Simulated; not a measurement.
**C3H5BO: energies of removing a hydrogen from a Python script**

The task is energies of removing a hydrogen, for C3H5BO.

Computed with an electronic-structure code through its Python package. Level of theory: CAM-B3LYP/cc-pVDZ.

**1. The system**

Bond lengths: O1–C2 1.392 Å, C2–C3 1.520 Å, C3–C4 1.328 Å, C3–B5 1.478 Å, C4–B5 1.443 Å, O1–H6 0.993 Å, C2–H7 1.139 Å, C2–H8 1.105 Å, C4–H9 1.106 Å, B5–H10 1.188 Å. Angles (14 of 16 angles, heavy atoms first): O1–C2–C3 112.4°, C2–C3–C4 150.5°, C2–C3–B5 147.8°, C4–C3–B5 61.6°, C3–C4–B5 64.3°, C3–B5–C4 54.1°, O1–C2–H7 107.9°, O1–C2–H8 110.6°, C3–C2–H7 110.0°, C3–C2–H8 110.2°, C2–O1–H6 106.4°, C3–C4–H9 147.9°, B5–C4–H9 146.3°, C3–B5–H10 151.0°.

No structure file is read: the coordinates are typed or built in the script.

**2. The script**

The input, c3h5bo.py:

```python
"""Cost of removing each kind of hydrogen from C3H5BO, fragments frozen."""

import dft as az


def single_point(molecule, charge=0, unpaired=0):
    calc = molecule.calculation().basis(gaussian="cc-pVDZ").functional("cam_b3lyp")
    if charge:
        calc = calc.charge(charge)
    if unpaired:
        calc = calc.spin("collinear", total=unpaired)
    report = calc.run(threads=1).report
    if report["published_state_doubts"]:
        print("  doubts:", report["published_state_doubts"])
    return report["free_energy_ev"]

def without(molecule, index):
    rest = az.Crystal.molecule()
    for i, site in enumerate(molecule.cartesian_sites):
        if i != index:
            rest = rest.atom(site.symbol, site.position_ang)
    return rest


def main() -> None:
    geometry_ang = [
        ("O", (0.2244, -0.7584, 1.8844)),
        ("C", (0.8264, -0.6189, 0.6373)),
        ("C", (-0.0237, 0.1908, -0.3275)),
        ("C", (-0.929, 0.2533, -1.297)),
        ("B", (-0.3656, 1.5166, -0.8845)),
        ("H", (-0.5544, -1.3605, 1.7542)),
        ("H", (1.8339, -0.1091, 0.79)),
        ("H", (1.056, -1.6091, 0.2041)),
        ("H", (-1.7297, -0.2557, -1.8648)),
        ("H", (-0.2551, 2.6998, -0.8932)),
    ]
    molecule = az.Crystal.molecule()
    for symbol, xyz in geometry_ang:
        molecule = molecule.atom(symbol, xyz)

    whole = single_point(molecule, 0)
    hydrogen = single_point(az.Crystal.molecule().atom("H", (0, 0, 0)), 0, 1)
    print(f"E(molecule) = {whole:.5f} eV, E(H) = {hydrogen:.5f} eV")
    for index in [5, 7, 8]:
        radical = single_point(without(molecule, index), 0, 1)
        print(f"H{index}: homolysis {23.060548 * (radical + hydrogen - whole):.1f} kcal/mol")


if __name__ == "__main__":
    main()
```

**3. What the engine is handed**

The package turns the script's settings into the engine's input (first run):

```yaml
crystal:
  periodic: [false, false, false]
  atoms:
    - { symbol: O, position_ang: [0.2244, -0.7584, 1.8844] }
    - { symbol: C, position_ang: [0.8264, -0.6189, 0.6373] }
    - { symbol: C, position_ang: [-0.0237, 0.1908, -0.3275] }
    - { symbol: C, position_ang: [-0.929, 0.2533, -1.297] }
    - { symbol: B, position_ang: [-0.3656, 1.5166, -0.8845] }
    - { symbol: H, position_ang: [-0.5544, -1.3605, 1.7542] }
    - { symbol: H, position_ang: [1.8339, -0.1091, 0.79] }
    - { symbol: H, position_ang: [1.056, -1.6091, 0.2041] }
    - { symbol: H, position_ang: [-1.7297, -0.2557, -1.8648] }
    - { symbol: H, position_ang: [-0.2551, 2.6998, -0.8932] }
basis:
  gaussian:
    orbitals: cc-pVDZ
hamiltonian:
  xc: cam_b3lyp
```

**4. Running it**

Command:

```bash
$ python c3h5bo.py
```

Log:

```text
E(molecule) = -5910.46681 eV, E(H) = -13.54839 eV
H5: homolysis 105.4 kcal/mol
H7: homolysis 99.7 kcal/mol
H8: homolysis 105.0 kcal/mol
```

Run time: 21 s. Hardware: 1 thread of Arm Neoverse V2, shared host; peak memory 0.29 GiB.

**5. What changed from run to run**

The engine's inputs for some of the other runs:

Run 2, against run 1:

```diff
@@ -4,10 +4 @@
-    - { symbol: O, position_ang: [0.2244, -0.7584, 1.8844] }
-    - { symbol: C, position_ang: [0.8264, -0.6189, 0.6373] }
-    - { symbol: C, position_ang: [-0.0237, 0.1908, -0.3275] }
-    - { symbol: C, position_ang: [-0.929, 0.2533, -1.297] }
-    - { symbol: B, position_ang: [-0.3656, 1.5166, -0.8845] }
-    - { symbol: H, position_ang: [-0.5544, -1.3605, 1.7542] }
-    - { symbol: H, position_ang: [1.8339, -0.1091, 0.79] }
-    - { symbol: H, position_ang: [1.056, -1.6091, 0.2041] }
-    - { symbol: H, position_ang: [-1.7297, -0.2557, -1.8648] }
-    - { symbol: H, position_ang: [-0.2551, 2.6998, -0.8932] }
+    - { symbol: H, position_ang: [0.0, 0.0, 0.0] }
@@ -18,0 +10,3 @@
+magnetization:
+  spin_polarized: true
+  initial_magnetization: 1.0
```

Run 4, against run 1:

```diff
@@ -11 +10,0 @@
-    - { symbol: H, position_ang: [1.056, -1.6091, 0.2041] }
@@ -18,0 +18,3 @@
+magnetization:
+  spin_polarized: true
+  initial_magnetization: 1.0
```

Run 5, against run 1:

```diff
@@ -12 +11,0 @@
-    - { symbol: H, position_ang: [-1.7297, -0.2557, -1.8648] }
@@ -18,0 +18,3 @@
+magnetization:
+  spin_polarized: true
+  initial_magnetization: 1.0
```

**6. What the script built**

Run 5 starts from these 9 atoms:

```xyz
9

O     0.224   -0.758    1.884
C     0.826   -0.619    0.637
C    -0.024    0.191   -0.328
C    -0.929    0.253   -1.297
B    -0.366    1.517   -0.884
H    -0.554   -1.361    1.754
H     1.834   -0.109    0.790
H     1.056   -1.609    0.204
H    -0.255    2.700   -0.893
```

**7. The runs side by side**

From the records of these 5 runs:

```tsv
run	system	unpaired or total moment	energy (eV)	<S²>	SCF cycles	CPU time (s)
1	C3H5BO	not set	-5910.4668	0.00	15	2.2
2	H	1	-13.5484	0.75	8	0.08
3	C3H4BO	1	-5892.3462	0.75	35	9
4	C3H4BO	1	-5892.5955	0.75	25	4.8
5	C3H4BO	1	-5892.3636	0.75	22	4.6
```

Totals carry meaning only in balanced differences at one level of theory.

**8. Summary of results**

```
                                              quantity                               value
weakest bond to hydrogen among those tried (homolysis)  H7 (counted from 0), 99.7 kcal/mol
                                         runs compared                                   5
```

The fragments aren't relaxed and zero-point energy is left out, so these aren't bond dissociation enthalpies. All 5 runs converged, in 8 to 35 cycles. The geometry is a force-field or estimated start, not a minimum of this method, and the basis set is short of its limit. All parts are taken at fixed geometry, without zero-point energy.
